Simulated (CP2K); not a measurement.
# GFN1-xTB run of CH5FOSn (SMILES C[O][SnH2][F])

Aim: the vertical singlet–triplet gap of CH5FOSn at GFN1-xTB, from 2 runs. 

Program for the calculation: CP2K 2026.2.

7 further runs of the same task are left out: 3 that didn't finish, 4 set aside as unsound or not needed.

## 1. Starting point

CH5FOSn: 9 atoms, total charge 0, spin state singlet. As SMILES, `C[O][SnH2][F]`. The shape is that of a PBE0-D4/def2-TZVP optimisation. This is one conformer, not always the lowest.

Bond lengths: C1–O2 1.409 Å, O2–Sn3 1.945 Å, Sn3–F4 1.923 Å, C1–H5 1.093 Å, C1–H6 1.099 Å, C1–H7 1.096 Å, Sn3–H8 1.701 Å, Sn3–H9 1.692 Å. Some angles: C1–O2–Sn3 120.6°, O2–Sn3–F4 105.1°, O2–C1–H5 108.0°, O2–C1–H6 112.6°, O2–C1–H7 111.9°, O2–Sn3–H8 110.5°, O2–Sn3–H9 106.7°, F4–Sn3–H8 104.5°, F4–Sn3–H9 107.3°, H5–C1–H6 107.7°.

## 2. The energy at GFN1-xTB

Input file molecule.inp:

```
&force_eval
  method QS
  &dft
    &qs
      method XTB
      eps_default 1.0E-10
      &xtb
        gfn_type 1
        check_atomic_charges F
      &end xtb
    &end qs
    &poisson
      periodic NONE
      poisson_solver ANALYTIC
    &end poisson
    &scf
      scf_guess ATOMIC
      eps_scf 1.0E-06
      max_scf 50
      &ot
        minimizer DIIS
        preconditioner FULL_ALL
      &end ot
      &outer_scf
        eps_scf 1.0E-06
        max_scf 10
      &end outer_scf
    &end scf
    &print
      &moments
        periodic F
        reference COM
        max_moment 1
      &end moments
      &mo_cubes
        nlumo 3
        nhomo -1
        write_cube F
      &end mo_cubes
      &hirshfeld OFF
      &end hirshfeld
    &end print
  &end dft
  &subsys
    &cell
      abc 15.2 16.8 14.5
      periodic NONE
    &end cell
    &coord
      UNIT bohr
      C      0.9798230     2.5944050     0.1324698
      O      1.6402823     0.1545796    -0.7063796
      Sn    -0.7549456    -2.6236958    -0.4607152
      F     -1.3178950    -3.0791197     3.1000957
      H      2.4817773     3.8937807    -0.4367157
      H     -0.7948188     3.2724387    -0.7056237
      H      0.7976534     2.6800096     2.1937831
      H     -3.6207153    -1.7466739    -1.6249755
      H      0.7557015    -5.2328406    -1.5238751
    &end coord
    &topology
      &center_coordinates
      &end center_coordinates
    &end topology
  &end subsys
&end force_eval

&global
  project molecule
  run_type ENERGY
  print_level MEDIUM
&end global
```

Launch:

```
$ OMP_NUM_THREADS=1 cp2k.psmp -i molecule.inp -o molecule.out
```

The log of the run:

```text
CP2K| version string:                                       CP2K version 2026.2
 CP2K| Input file name                                              molecule.inp

 GLOBAL| Basis set file name                                           BASIS_SET
 GLOBAL| Potential file name                                           POTENTIAL
 GLOBAL| Coordinate file name                                      __STD_INPUT__
 GLOBAL| Method name                                                        CP2K
 GLOBAL| Project name                                                   molecule
 GLOBAL| Run type                                                         ENERGY
 GLOBAL| FFT library                                                       FFTW3
 GLOBAL| Diagonalization library                                       ScaLAPACK
 GLOBAL| Global print level                                               MEDIUM
 GLOBAL| Total number of message passing processes                             1
 GLOBAL| Number of threads for this process                                    1
 GLOBAL| CPU model name                                                  UNKNOWN

 CELL| Volume [angstrom^3]:                                          3702.720000
 CELL| Vector a [angstrom]:      15.200     0.000     0.000   |a| =    15.200000
 CELL| Vector b [angstrom]:       0.000    16.800     0.000   |b| =    16.800000
 CELL| Vector c [angstrom]:       0.000     0.000    14.500   |c| =    14.500000
 CELL| Angle (b,c), alpha [degree]:                                    90.000000
 CELL| Angle (a,c), beta  [degree]:                                    90.000000
 CELL| Angle (a,b), gamma [degree]:                                    90.000000
 CELL| Numerically orthorhombic:                                             YES
 CELL| Periodicity                                                          NONE

 GENERATE|  Preliminary Number of Bonds generated:                             0
 GENERATE|  Achieved consistency in connectivity generation.

 xTB| Parameter file                                             xTB1_parameters
 xTB| Basis expansion STO-NG                                                   6
 xTB| Basis expansion STO-NG for Hydrogen                                      4
 xTB| Repulsive pair potential accuracy                               0.1000E-09
 xTB| Repulsive enhancement factor                                      0.000000
 xTB| Halogen interaction potential                                            T
 xTB| Halogen interaction potential cutoff radius                         20.000
 xTB| Nonbonded interactions                                                   F
 xTB| vdW potential type:                                              DFTD3(BJ)
 xTB| D3 Dispersion: Parameter                                         dftd3.dat
 xTB| Huckel constants ks kp kd                        1.850     2.250     2.000
 xTB| Huckel constants ksp k2sh                                  2.080     2.850
 xTB| Mataga-Nishimoto exponent                                            2.000
 xTB| Repulsion potential exponent                                         1.500
 xTB| Coordination number scaling kcn(s) kcn(p) kc     0.006    -0.003    -0.005
 xTB| Electronegativity scaling                                           -0.007
 xTB| Halogen potential scaling kxr kx2                          1.300     0.440
 xTB| SCC mixer:                                                       AUTO
 xTB| tblite accuracy:                                                 1.000E+00
 xTB| tblite SCC mixer damping:                                            0.400
 xTB| tblite SCC mixer iterations:                                           250
 xTB| tblite SCC mixer memory:                                               250
 xTB| tblite SCC mixer solver:                                         GVD
 xTB| tblite SCC mixer omega0:                                         1.000E-02
 xTB| tblite SCC mixer min weight:                                     1.000E+00
 xTB| tblite SCC mixer max weight:                                     1.000E+05
 xTB| tblite SCC mixer weight factor:                                  1.000E-02

 vdW POTENTIAL|                                                   Pair Potential
 vdW POTENTIAL|          DFT-D3 (Version 3.1)
 vdW POTENTIAL|          Potential Form: S. Grimme et al, JCP 132: 154104 (2010)
 vdW POTENTIAL|          BJ Damping: S. Grimme et al, JCC 32: 1456 (2011)
 vdW POTENTIAL|          Cutoff Radius [Bohr]:                             15.00
 vdW POTENTIAL|          s6 Scaling Factor:                               1.0000
 vdW POTENTIAL|          a1 Damping Factor:                               0.6300
 vdW POTENTIAL|          s8 Scaling Factor:                               2.4000
 vdW POTENTIAL|          a2 Damping Factor:                               5.0000
 vdW POTENTIAL|          Cutoff for CN calculation:                   0.1000E-05

 ATOMIC KIND INFORMATION

  1. Atomic kind: C                                     Number of atoms:       1

     Orbital Basis Set                                             Carbon_STO-6G

       Number of orbital shell sets:                                           2
       Number of orbital shells:                                               2
       Number of primitive Cartesian functions:                               12
       Number of Cartesian basis functions:                                    4
       Number of spherical basis functions:                                    4
       Norm type:                                                              2

[... 118 lines left out ...]
 POISSON| Solver                                                        ANALYTIC
 POISSON| Periodicity                                                       NONE

 Extrapolation method: initial_guess

 Number of electrons:                                                         26
 Number of occupied orbitals:                                                 13
 Number of molecular orbitals:                                                13

 Number of orbital functions:                                                 31
 Number of independent orbital functions:                                     31

 SCF WAVEFUNCTION OPTIMIZATION

  ----------------------------------- OT ---------------------------------------
  Minimizer      : DIIS                : direct inversion
                                         in the iterative subspace
                                         using   7 DIIS vectors
                                         safer DIIS on
  Preconditioner : FULL_ALL            : diagonalization, state selective
  Precond_solver : DEFAULT
  stepsize       :    0.15000000                  energy_gap     :    0.08000000
  eps_taylor     :   0.10000E-15                  max_taylor     :             4
  ----------------------------------- OT ---------------------------------------

  Step     Update method      Time    Convergence         Total energy    Change
  ------------------------------------------------------------------------------
     1 OT DIIS     0.15E+00    0.0     0.12850373       -16.9281091252 -1.69E+01
     2 OT DIIS     0.15E+00    0.0     0.38652071       -16.1876135637  7.40E-01
     3 OT DIIS     0.15E+00    0.0     0.09887953       -17.0367291534 -8.49E-01
[... 13 lines of this table left out ...]
    17 OT DIIS     0.15E+00    0.0     0.00000074       -17.1366300040 -1.83E-11

  *** SCF run converged in    17 steps ***

  Core Hamiltonian energy:                                    -17.27099184923081
  Repulsive potential energy:                                   0.06792395031456
  Electronic energy:                                            0.07130037705839
  DFTB3 3rd order energy:                                      -0.00262970906596
  Dispersion energy:                                           -0.00223277306743
  Correction for halogen bonding:                               0.00000000000000

  Total energy:                                               -17.13663000399126

  outer SCF iter =    1 RMS gradient =   0.74E-06 energy =        -17.1366300040
  outer SCF loop converged in   1 iterations or   17 steps

 MULLIKEN POPULATION ANALYSIS

  # Atom   Element   Kind        Atomic population                    Net charge
       1     C          1                 3.821575                      0.178425
       2     O          2                 6.472079                     -0.472079
       3     Sn         3                 3.580628                      0.419372
[... 5 lines of this table left out ...]
       9     H          5                 0.909274                      0.090726
 # Total charge                          26.000000                      0.000000

 TB_DIPOLE| Dipole type                                             non-periodic
 TB_DIPOLE| Ref. Point [Bohr]      14.48028763      14.59056188      12.91833403
 TB_DIPOLE| Moment [a.u.]          -0.59659083      -0.11738713      -1.09932675
 TB_DIPOLE| Moment [Debye]         -1.51638249      -0.29836829      -2.79420962
 TB_DIPOLE| Derivative [a.u.]       0.00000000       0.00000000       0.00000000

 -------------------------------------------------------------------------------
 ----                             MULTIGRID INFO                            ----
 -------------------------------------------------------------------------------
 total grid count     :          4970              cutoff [a.u.]            1.00

 PW_GRID| Information for grid number                                          2
 PW_GRID| Cutoff [a.u.]                                                      1.0
 PW_GRID| spherical cutoff:                                                   NO
 PW_GRID|   Bounds   1             -7       7                Points:          15
 PW_GRID|   Bounds   2             -7       7                Points:          15
 PW_GRID|   Bounds   3             -7       7                Points:          15
 PW_GRID| Volume element (a.u.^3)   7.404         Volume (a.u.^3)     24987.1934
 PW_GRID| Grid span                                                    FULLSPACE

 POISSON| Solver                                                        ANALYTIC
 POISSON| Periodicity                                                       NONE

  Eigenvalues of the occupied subspace spin            1
 ---------------------------------------------
      -0.95206350     -0.77198626     -0.74525645     -0.63797215
      -0.56420670     -0.56385083     -0.55928696     -0.51184631
      -0.50204312     -0.49609408     -0.48610266     -0.46178453
      -0.45808395
 Fermi Energy [eV] :  -12.465098

 ENERGY| Total FORCE_EVAL ( QS ) energy [hartree]            -17.136630003991261

 MEMORY| Estimated peak process memory [MiB]                                 154

 -------------------------------------------------------------------------------
 ----                             MULTIGRID INFO                            ----
 -------------------------------------------------------------------------------
 total grid count     :         11461              cutoff [a.u.]            1.00

 -------------------------------------------------------------------------------
 -                                                                             -
 -                                T I M I N G                                  -
 -                                                                             -
 -------------------------------------------------------------------------------
 SUBROUTINE                       CALLS  ASD         SELF TIME        TOTAL TIME
                                MAXIMUM       AVERAGE  MAXIMUM  AVERAGE  MAXIMUM
 CP2K                                 1  1.0    0.005    0.005    0.173    0.173
 qs_energies                          1  2.0    0.000    0.000    0.113    0.113
 scf_env_do_scf                       1  3.0    0.000    0.000    0.105    0.105
 scf_env_do_scf_inner_loop           17  4.0    0.001    0.001    0.101    0.101
 qs_scf_new_mos                      17  5.0    0.000    0.000    0.093    0.093
 qs_scf_loop_do_ot                   17  6.0    0.000    0.000    0.093    0.093
 ot_scf_mini                         17  7.0    0.000    0.000    0.089    0.089
 dbcsr_multiply_generic             398 10.1    0.005    0.005    0.083    0.083
 ot_mini                             17  8.0    0.000    0.000    0.059    0.059
 qs_init_subsys                       1  2.0    0.002    0.002    0.055    0.055
 qs_dispersion_pairpot_init           1  3.0    0.047    0.047    0.047    0.047
 qs_ot_get_derivative                17  9.0    0.000    0.000    0.046    0.046
 make_m2s                           796 11.1    0.002    0.002    0.035    0.035
 qs_ot_get_derivative_diag           16 10.0    0.000    0.000    0.034    0.034
 multiply_cannon                    398 11.1    0.014    0.014    0.023    0.023
 -------------------------------------------------------------------------------

 -------------------------------------------------------------------------------
```

Run time: 0.4 s. Hardware: 1 thread of Arm Neoverse V2, shared host.

[end of part 1 of 2]
